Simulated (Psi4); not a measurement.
**HSE06/6-31G(d) (spherical functions) run of CH4FGeN (SMILES [H]/N=[C](/F)[GeH3])**

Aim: the vertical singlet–triplet gap of CH4FGeN at HSE06/6-31G* (spherical functions), from 2 runs. 

The calculation is run with Psi4 1.11.

**1. The system as given**

CH4FGeN: 8 atoms, total charge 0, spin state singlet. As SMILES, `[H]/N=[C](/F)[GeH3]`. Geometry: relaxed at PBE0-D4/def2-TZVP.

Bond lengths: N1–C2 1.246 Å, C2–F3 1.346 Å, C2–Ge4 1.978 Å, N1–H5 1.016 Å, Ge4–H6 1.532 Å, Ge4–H7 1.534 Å, Ge4–H8 1.532 Å. Angles: N1–C2–F3 117.4°, N1–C2–Ge4 131.1°, F3–C2–Ge4 111.5°, C2–N1–H5 111.2°, C2–Ge4–H6 108.9°, C2–Ge4–H7 106.6°, C2–Ge4–H8 108.9°, H6–Ge4–H7 111.0°, H6–Ge4–H8 110.4°, H7–Ge4–H8 111.0°.

**2. Energy and gradient at HSE06/6-31G(d) (spherical functions)**

Input file ch4fgen.json:

```json
{
  "schema_name": "qcschema_input",
  "schema_version": 1,
  "molecule": {
    "schema_name": "qcschema_molecule",
    "schema_version": 2,
    "symbols": ["N", "C", "F", "Ge", "H", "H", "H", "H"],
    "geometry": [3.58273176, 0.42008612, -0.65856955, 1.71606029, 0.05158952, 0.72867839, 2.14937449, -0.24018419, 3.21706975, -1.92733167, -0.19615357, -0.06708528, 3.05606509, 0.61491688, -2.49424951, -3.33763428, 1.90276523, 1.34227247, -2.17261813, 0.13530439, -2.93644543, -2.89260378, -2.79603877, 0.76288244],
    "molecular_charge": 0,
    "molecular_multiplicity": 1,
    "fix_symmetry": "c1",
    "fix_com": true,
    "fix_orientation": true
  },
  "driver": "gradient",
  "model": {
    "method": "hse06",
    "basis": "6-31G*"
  },
  "keywords": {
    "puream": true,
    "e_convergence": 1e-09,
    "d_convergence": 1e-08,
    "scf_type": "pk",
    "dft_radial_points": 99,
    "dft_spherical_points": 590,
    "scf_properties": ["MAYER_INDICES", "QUADRUPOLE", "DIPOLE"]
  }
}
```

Run with:

```bash
$ psi4 --qcschema ch4fgen.json -n 1 --memory 2200MB
```

stdout:

```text
[...]
  Running in c1 symmetry.
[...]
  Nuclear repulsion =  257.992180007590889
[...]
  Multiplicity = 1
[...]
  Nalpha       = 29
  Nbeta        = 29
[...]
    Number of basis functions: 82
[...]
   @RKS iter   1: -2269.72634096975935   -1.89496e+00   3.36045e-02 ADIIS/DIIS
[...]
   @RKS iter  12: -2271.32505002209609    5.00222e-12   6.68334e-09 DIIS
[...]
    Orbital Energies [Eh]
    ---------------------
    Doubly Occupied:
       1A   -399.101129     2A    -49.947535     3A    -44.423615
       4A    -44.423353     5A    -44.423317     6A    -24.777285
       7A    -14.378466     8A    -10.337395     9A     -6.311192
      10A     -4.462475    11A     -4.461865    12A     -4.461644
      13A     -1.243880    14A     -1.237907    15A     -1.237440
      16A     -1.235884    17A     -1.235082    18A     -1.234645
      19A     -0.929244    20A     -0.636192    21A     -0.587199
      22A     -0.511248    23A     -0.469713    24A     -0.457393
      25A     -0.382046    26A     -0.361099    27A     -0.352556
      28A     -0.312971    29A     -0.275150
[...]
  @RKS Final Energy: -2271.32505002209609
   => Energetics <=
    Nuclear Repulsion Energy =            257.9921800075908891
    One-Electron Energy =               -3674.6155381574753847
    Two-Electron Energy =                1223.8732852922203165
    DFT Exchange-Correlation Energy =     -78.5749771644319992
    Empirical Dispersion Energy =           0.0000000000000000
    VV10 Nonlocal Energy =                  0.0000000000000000
    Total Energy =                      -2271.3250500220960930
[...]
 Multipole Moments:
 ------------------------------------------------------------------------------------
     Multipole            Electronic (a.u.)      Nuclear  (a.u.)        Total (a.u.)
 ------------------------------------------------------------------------------------
 L = 1.  Multiply by 2.5417464519 to convert [e a0] to [Debye]
 Dipole X            :         11.3420337          -12.3015501           -0.9595164
 Dipole Y            :          5.3212098           -5.3314843           -0.0102744
 Dipole Z            :        -23.8644657           23.2434423           -0.6210234
 Magnitude           :                                                    1.1429993
 L = 2.  Multiply by 1.3450342976 to convert [e a0^2] to [Debye ang]
 Quadrupole XX       :       -331.8229436          301.5334402          -30.2895034
 Quadrupole XY       :        -22.0199339           21.8404183           -0.1795156
[...]
  -Total Gradient:
     Atom            X                  Y                   Z
    ------   -----------------  -----------------  -----------------
       1       -0.008874343631    -0.001634629450     0.005727837171
       2        0.008066323730     0.001430703118    -0.004728913466
       3        0.001267666861     0.000363744746    -0.001944777176
       4       -0.003314751829    -0.000126159146    -0.001392839088
       5        0.000194303183    -0.000199501592     0.001693397886
       6        0.001190318864    -0.001397414434    -0.000940788743
       7        0.000589970134    -0.000221976165     0.002147051592
       8        0.000891167922     0.001782540288    -0.000532237667
[...]
```

The result, in JSON:

```text
{
 "driver": "gradient",
 "model": {
  "method": "hse06",
  "basis": "6-31G*"
 },
 "success": true,
 "return_result": [-0.008874343631485038, -0.001634629449564523, 0.00572783717089391, 0.008066323730090641, 0.001430703117919957, -0.004728913465685502, 0.001267666861298311, 0.0003637447462536206, -0.0019447771755158327, -0.0033147518287409902, -0.00012615914572770555, -0.001392839087963154, 0.00019430318323462176, -0.00019950159168631923, 0.001693397885783099, 0.0011903188635749504, -0.0013974144340810346, -0.0009407887431130968, 0.0005899701335296183, -0.00022197616511365065, 0.0021470515921688665, 0.0008911679215731563, 0.0017825402878945684, -0.0005322376667598189],
 "properties": {
  "calcinfo_nbasis": 82,
  "calcinfo_nmo": 82,
  "calcinfo_nalpha": 29,
  "calcinfo_nbeta": 29,
  "calcinfo_natom": 8,
  "nuclear_repulsion_energy": 257.9921800075909,
  "return_energy": -2271.325050022096,
  "return_gradient": [-0.008874343631485038, -0.001634629449564523, 0.00572783717089391, 0.008066323730090641, 0.001430703117919957, -0.004728913465685502, 0.001267666861298311, 0.0003637447462536206, -0.0019447771755158327, -0.0033147518287409902, -0.00012615914572770555, -0.001392839087963154, 0.00019430318323462176, -0.00019950159168631923, 0.001693397885783099, 0.0011903188635749504, -0.0013974144340810346, -0.0009407887431130968, 0.0005899701335296183, -0.00022197616511365065, 0.0021470515921688665, 0.0008911679215731563, 0.0017825402878945684, -0.0005322376667598189],
  "scf_one_electron_energy": -3674.6155381574754,
  "scf_two_electron_energy": 1223.8732852922203,
  "scf_xc_energy": -78.574977164432,
  "scf_dipole_moment": [-0.9595163755811189, -0.010274412980132652, -0.6210234497863638],
  "scf_total_energy": -2271.325050022096,
  "scf_total_gradient": [-0.008874343631485038, -0.001634629449564523, 0.00572783717089391, 0.008066323730090641, 0.001430703117919957, -0.004728913465685502, 0.001267666861298311, 0.0003637447462536206, -0.0019447771755158327, -0.0033147518287409902, -0.00012615914572770555, -0.001392839087963154, 0.00019430318323462176, -0.00019950159168631923, 0.001693397885783099, 0.0011903188635749504, -0.0013974144340810346, -0.0009407887431130968, 0.0005899701335296183, -0.00022197616511365065, 0.0021470515921688665, 0.0008911679215731563, 0.0017825402878945684, -0.0005322376667598189],
  "scf_iterations": 12
 }
}
```

It took 34 s on 1 thread of Intel Xeon 6975P-C (Granite Rapids), shared host; peak memory 1.2 GiB.

**3. The triplet**

Input file ch4fgen.inp:

```
memory 2200 MB

molecule mol {
  0 3
  N
  C 1 R2
  F 2 R3 1 A3
  Ge 2 R4 1 A4 3 D4
  H 1 R5 2 A5 3 D5
  H 4 R6 2 A6 1 D6
  H 4 R7 6 A7 2 D7
  H 4 R8 6 A8 7 D8

  R2 = 1.246064
  R3 = 1.345504
  A3 = 117.35015
  R4 = 1.977801
  A4 = 131.12572
  D4 = 179.97709
  R5 = 1.015835
  A5 = 111.20808
  D5 = 179.99373
  R6 = 1.531939
  A6 = 108.85543
  D6 = -119.12724
  R7 = 1.533999
  A7 = 110.96278
  D7 = -117.00607
  R8 = 1.531874
  A8 = 110.43461
  D8 = -123.51613
  symmetry c1
  no_reorient
  no_com
}

set basis 6-31G*
set reference uks
set puream true
set e_convergence 1e-09
set d_convergence 1e-08
set scf_type pk
set dft_radial_points 99
set dft_spherical_points 590
set maxiter 100

e_tot = gradient("hse06")
```

Run with:

```bash
$ psi4 ch4fgen.inp ch4fgen.out -n 1
```

ch4fgen.out, cut to the lines that bear on the results:

```text
[...]
  Running in c1 symmetry.
[...]
  Nuclear repulsion =  257.992174955886014
[...]
  Multiplicity = 3
[...]
  Nalpha       = 30
  Nbeta        = 28
[...]
    Number of basis functions: 82
[...]
   @UKS iter   1: -2269.62689588687363   -1.79551e+00   3.31528e-02 DIIS/ADIIS
[...]
   @UKS iter  20: -2271.14553371998090    4.54747e-13   9.56693e-10 DIIS
[...]
   @S^2 Observed:                2.007222748E+00
[...]
  @UKS Final Energy: -2271.14553371998090
   => Energetics <=
    Nuclear Repulsion Energy =            257.9921749558860142
    One-Electron Energy =               -3674.6095864087719747
    Two-Electron Energy =                1224.0664853337800650
    DFT Exchange-Correlation Energy =     -78.5946076008753209
    Empirical Dispersion Energy =           0.0000000000000000
    VV10 Nonlocal Energy =                  0.0000000000000000
    Total Energy =                      -2271.1455337199809037
  UHF NO Occupations:
  HONO-2 :   28  A 1.9980733
  HONO-1 :   29  A 1.0000000
[...]
 Multipole Moments:
 ------------------------------------------------------------------------------------
     Multipole            Electronic (a.u.)      Nuclear  (a.u.)        Total (a.u.)
 ------------------------------------------------------------------------------------
 L = 1.  Multiply by 2.5417464519 to convert [e a0] to [Debye]
 Dipole X            :          0.0001211           -0.0006345           -0.0005134
 Dipole Y            :          2.6207084           -1.7103004            0.9104080
 Dipole Z            :          4.6589176           -4.7617152           -0.1027976
 Magnitude           :                                                    0.9161934
[...]
  -Total Gradient:
     Atom            X                  Y                   Z
    ------   -----------------  -----------------  -----------------
       1       -0.000046387345    -0.054050689469     0.112312158847
       2        0.000188459529     0.022782827601    -0.137746141187
       3       -0.000025623993     0.013180501949    -0.016681391422
       4        0.000032388291     0.008457294104     0.020886744842
       5        0.000023960266     0.011394012078     0.030175597306
       6       -0.004441194078     0.000348016592    -0.005106214799
       7       -0.000020842998    -0.002740450246     0.001169687611
       8        0.004288613587     0.000583545302    -0.005025421453
[...]
```

Wall time 56 s (1 thread of Intel Xeon 6975P-C (Granite Rapids), shared host); peak memory 1.2 GiB.

**4. Outcome**

At HSE06/6-31G* (spherical functions):

| quantity | value |
| --- | --- |
| singlet: total energy | -2271.32505 Eh |
| singlet: dipole moment | 2.91 D |
| singlet: HOMO energy | -7.49 eV |
| singlet: LUMO energy | -0.59 eV |
| singlet: HOMO–LUMO gap | 6.90 eV |
| singlet: largest force on an atom | 0.550 eV/Å |
| triplet: total energy | -2271.14553 Eh |
| triplet: dipole moment | 2.33 D |
| triplet: HOMO energy (highest over α and β) | -2.54 eV |
| triplet: ⟨S²⟩ | 2.007 |
| triplet: largest force on an atom | 7.179 eV/Å |
| vertical energy of the triplet above the singlet | 4.885 eV |

**Reading.** At this shape the triplet lies 4.88 eV (113 kcal/mol) above the singlet. The largest force (singlet) is 0.55 eV/Å: the shape isn't a stationary point for this species at this level.
